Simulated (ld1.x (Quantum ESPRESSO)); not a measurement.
# A PAW potential for chromium, from input to tests

Aim: build the potential from the settings below, then test how well it stands in for the atom: other configurations, scattering, ghost states and the plane-wave cutoff that it needs.

Program: ld1.x (Quantum ESPRESSO) 7.5. Reference atom: PBE, scalar-relativistic, spherical and spin-unpolarised. All values are calculated.

### 1 The atom and the settings

The settings as typed:

```json
{
  "element": "chromium (Cr, Z = 24)",
  "type": "PAW",
  "frozen core": "[Ne]",
  "valence charge": "14",
  "reference configuration": "3s2 3p6 3d5 4s0.75 4p0 (charge +0.25)",
  "partial waves": "3s (bound): rcut 1.20, rcutus 1.35 bohr; 4s (bound): rcut 1.20, rcutus 1.35 bohr; 3p (bound): rcut 1.60, rcutus 1.85 bohr; 4p (bound, empty): rcut 1.60, rcutus 1.85 bohr; 3d (bound): rcut 0.90, rcutus 1.05 bohr; 3d channel at 2.65 Ry: rcut 0.90, rcutus 1.05 bohr",
  "local potential": "all-electron potential smoothed inside 1.20 bohr (lloc = -1)",
  "core correction": "Bessel-smoothed model core inside 1.10 bohr",
  "augmentation charge": "PSQ, inside the norm-conserving radii"
}
```

An earlier all-electron run gives the scale for the radii.

All-electron outer shells of the reference configuration (PBE, scalar-relativistic, ld1.x):

| shell | level (eV) | outermost node (bohr) | outermost maximum (bohr) |
| --- | --- | --- | --- |
| 2s | -668.68 | 0.09 | 0.24 |
| 2p | -562.24 | – | 0.20 |
| 3s | -75.58 | 0.36 | 0.78 |
| 3p | -47.04 | 0.33 | 0.80 |
| 4s | -5.40 | 1.12 | 2.71 |
| 3d | -4.51 | – | 0.84 |
| 4p | -2.13 | 1.25 | 3.70 |

### 2 Generating the potential

Input file Cr.in:

```
 &input
   title='Cr', zed=24., rel=1, dft='PBE', iswitch=3,
   config='[Ar] 3d5 4s0.75 4p0',
   nld=3, rlderiv=2.00, eminld=-8.0, emaxld=5.0, deld=0.04
 /
 &inputp
   pseudotype=3, lpaw=.true., tm=.true., lloc=-1, rcloc=1.20,
   nlcc=.true., new_core_ps=.true., rcore=1.10,
   which_augfun='PSQ', rmatch_augfun_nc=.true.,
   file_pseudopw='Cr.UPF', file_wfcaegen='ae.wfc', file_wfcncgen='nc.wfc', file_beta='beta', file_chi='chi', file_wfcusgen='us.wfc'
 /
6
3S  1  0   2.00   0.00  1.20  1.35  0.0
4S  2  0   0.75   0.00  1.20  1.35  0.0
3P  2  1   6.00   0.00  1.60  1.85  0.0
4P  3  1   0.00   0.00  1.60  1.85  0.0
3D  3  2   5.00   0.00  0.90  1.05  0.0
3D  3  2   0.00   2.65  0.90  1.05  0.0
 &test
   configts(1)='3s2 3p6 3d5 4s0.75 4p0'
 /
```

Run with:

```sh
$ ld1.x < Cr.in > Cr.out
```

Output in Cr.out (without the banner and most projector matrices):

```text
     Program LD1 v.7.5
     --------------------------- All-electron run ----------------------------

     Cr
     scalar relativistic calculation

     atomic number is 24.00
     dft =PBE   lsd =0 sic =0 latt =0  beta=0.20 tr2=1.0E-14
     Exchange-correlation= PBE
                           (   1   4   3   4   0   0   0)
     mesh =1183 r(mesh) =  99.18097 a.u. xmin = -7.00 dx = 0.01250
     1 Ry =  13.60569312 eV, c = 137.03599908

     n l     nl                  e(Ry)          e(Ha)          e(eV)
     1 0     1S 1( 2.00)      -432.3604      -216.1802     -5882.5630
     2 0     2S 1( 2.00)       -49.1474       -24.5737      -668.6851
     2 1     2P 1( 6.00)       -41.3241       -20.6620      -562.2428
     3 0     3S 1( 2.00)        -5.5550        -2.7775       -75.5799
     3 1     3P 1( 6.00)        -3.4575        -1.7288       -47.0422
     3 2     3D 1( 5.00)        -0.3314        -0.1657        -4.5086
     4 0     4S 1( 0.75)        -0.3972        -0.1986        -5.4038
     4 1     4P 1( 0.00)        -0.1567        -0.0784        -2.1325

     final scf error:  3.4E-15 reached in  22 iterations

     Etot =   -2100.972055 Ry,   -1050.486028 Ha,  -28585.181040 eV

     Ekin =    2122.242783 Ry,    1061.121392 Ha,   28874.584038 eV
     Encl =   -5011.052352 Ry,   -2505.526176 Ha,  -68178.840531 eV
     Eh   =     885.002375 Ry,     442.501187 Ha,   12041.070723 eV
     Exc  =     -97.164860 Ry,     -48.582430 Ha,   -1321.995271 eV

     normalization and overlap integrals

     s(1S/1S) =  1.000000  <r> =   0.0636  <r2> =    0.0054  r(max) =   0.0417
     s(2S/2S) =  1.000000  <r> =   0.2931  <r2> =    0.1015  r(max) =   0.2428
     s(2P/2P) =  1.000000  <r> =   0.2598  <r2> =    0.0831  r(max) =   0.1988
     s(3S/3S) =  1.000000  <r> =   0.9023  <r2> =    0.9408  r(max) =   0.7764
     s(3P/3P) =  1.000000  <r> =   0.9666  <r2> =    1.1048  r(max) =   0.7961
     s(3D/3D) =  1.000000  <r> =   1.4888  <r2> =    3.1494  r(max) =   0.8369
     s(4S/4S) =  1.000000  <r> =   3.3302  <r2> =   12.8758  r(max) =   2.7100
     s(4P/4P) =  1.000000  <r> =   4.7386  <r2> =   26.5231  r(max) =   3.7041

     ------------------------ End of All-electron run ------------------------

     --------------------- Generating PAW atomic setup --------------------

      Generating local potential from pseudized AE potential:
      Matching radius rcloc =   1.2000

      Local pseudo, rcloc= 1.188 Estimated cut-off energy=    17.55 Ry

      Computing core charge for nlcc:

       r > 1.10 : true rho core
      Core charge pseudized with two Bessel functions
      Integrated core pseudo-charge :   0.07
      Wfc-us  3S rcutus= 1.346  Estimated cut-off energy=    29.10 Ry
      Wfc-us  4S rcutus= 1.346  Estimated cut-off energy=    57.18 Ry
      Wfc-us  3P rcutus= 1.863  Estimated cut-off energy=    24.83 Ry
      Wfc-us  4P rcutus= 1.863  Estimated cut-off energy=    47.15 Ry
      Wfc-us  3D rcutus= 1.048  Estimated cut-off energy=   102.18 Ry
      Wfc-us  3D rcutus= 1.048  Estimated cut-off energy=   115.25 Ry

     Required augmentation: PSQ   radius:    1.850000

     Q pseudized with Bessel functions
     Expected ecutrho=     600.9809 due to l1=  2   l2=  2

     Estimated PAW energy = -247.443378 Ryd

     The PAW screened D coefficients
     8.56011     2.80609     0.00000     0.00000     0.00000     0.00000
     2.80609     0.84809     0.00000     0.00000     0.00000     0.00000
     0.00000     0.00000    -1.99869     0.61679     0.00000     0.00000
     0.00000     0.00000     0.61679     0.20822     0.00000     0.00000
     0.00000     0.00000     0.00000     0.00000    -1.43069    -1.19822
     0.00000     0.00000     0.00000     0.00000    -1.19822    -0.96132

     The PAW descreened D coefficients (US)
     1.48869     0.03728     0.00000     0.00000     0.00000     0.00000
     0.03728    -0.31921     0.00000     0.00000     0.00000     0.00000
     0.00000     0.00000     5.61556    -0.13400     0.00000     0.00000
     0.00000     0.00000    -0.13400    -1.95898     0.00000     0.00000
     0.00000     0.00000     0.00000     0.00000     0.34119     0.80812
     0.00000     0.00000     0.00000     0.00000     0.80812     0.55480

     ------------------- End of pseudopotential generation -------------------

     [... the all-electron block is printed once more ...]


     Computing logarithmic derivative in   1.99514
     Computing logarithmic derivative in   1.99514
     Computing the partial wave expansion
     R is outside the sphere for l=    0 j= 0.00
     R is outside the sphere for l=    0 j= 0.00
     R is outside the sphere for l=    1 j= 0.00
     R is outside the sphere for l=    1 j= 0.00
     R is outside the sphere for l=    2 j= 0.00
     R is outside the sphere for l=    2 j= 0.00

     ---------------------- Testing the pseudopotential ----------------------

     Cr
     scalar relativistic calculation

     atomic number is 24.00   valence charge is 14.00
     dft = SLA  PW   PBX  PBC   lsd =0 sic =0 latt =0  beta=0.20 tr2=1.0E-14
     mesh =1183 r(mesh) =  99.18097 xmin = -7.00 dx = 0.01250

     n l     nl             e AE (Ry)        e PS (Ry)    De AE-PS (Ry)
     1 0     3S   1( 2.00)       -5.55502       -5.55501       -0.00000
     2 1     3P   1( 6.00)       -3.45754       -3.45754       -0.00000
     3 2     3D   1( 5.00)       -0.33138       -0.33138       -0.00000
     2 0     4S   1( 0.75)       -0.39717       -0.39717        0.00000
     3 1     4P   1( 0.00)       -0.15674       -0.15674        0.00000

     eps = 3.7E-16  iter =  6

     Etot =   -2100.972055 Ry,   -1050.486028 Ha,  -28585.181040 eV
     Etotps =  -247.443344 Ry,    -123.721672 Ha,   -3366.638197 eV

     Ekin =     199.331035 Ry,      99.665518 Ha,    2712.036896 eV
     Encl =    -495.209116 Ry,    -247.604558 Ha,   -6737.663268 eV
     Ehrt =     145.599651 Ry,      72.799825 Ha,    1980.984164 eV
     Ecxc =     -97.164913 Ry,     -48.582457 Ha,   -1321.995989 eV
     (Ecc =      -0.043778 Ry,      -0.021889 Ha,      -0.595629 eV)

     ---------------------- End of pseudopotential test ----------------------
```

Wall time 2 s (1 thread of Neoverse-V1, shared host). This counts the later configuration tests of the new file too.

All-electron and pseudo partial waves u(r) = r·R(r), from the program's wave files:

```
r (bohr)    4s AE    4s PS    4p AE    4p PS
   0.093   0.0241  -0.1191  -0.0773   0.0193
   0.185   0.1512  -0.2254  -0.0932   0.0733
   0.278   0.0985  -0.3113  -0.0365   0.1544
   0.370  -0.0271  -0.3679   0.0395   0.2482
   0.463  -0.1461  -0.3935   0.1053   0.3420
   0.555  -0.2232  -0.3883   0.1484   0.4196
   0.648  -0.2544  -0.3560   0.1687   0.4710
   0.740  -0.2456  -0.3034   0.1688   0.4881
   0.833  -0.2071  -0.2363   0.1535   0.4695
   0.925  -0.1498  -0.1622   0.1277   0.4190
   1.018  -0.0807  -0.0845   0.0945   0.3430
   1.110  -0.0076  -0.0081   0.0575   0.2531
   1.203   0.0667   0.0669   0.0181   0.1579
   1.295   0.1379   0.1379  -0.0214   0.0684
   1.388   0.2054   0.2054  -0.0609  -0.0109
   1.480   0.2670   0.2670  -0.0989  -0.0756
   1.573   0.3233   0.3233  -0.1356  -0.1275
   1.665   0.3730   0.3730  -0.1701  -0.1683
   1.758   0.4171   0.4171  -0.2028  -0.2027
   1.850   0.4550   0.4550  -0.2332  -0.2332
   1.943   0.4879   0.4879  -0.2617  -0.2617
   2.035   0.5153   0.5153  -0.2878  -0.2878
   2.128   0.5382   0.5382  -0.3122  -0.3122
   2.220   0.5565   0.5565  -0.3343  -0.3343
   2.313   0.5710   0.5710  -0.3547  -0.3547
   2.405   0.5818   0.5818  -0.3731  -0.3731
```

(Part 1 of 2 ends here.)
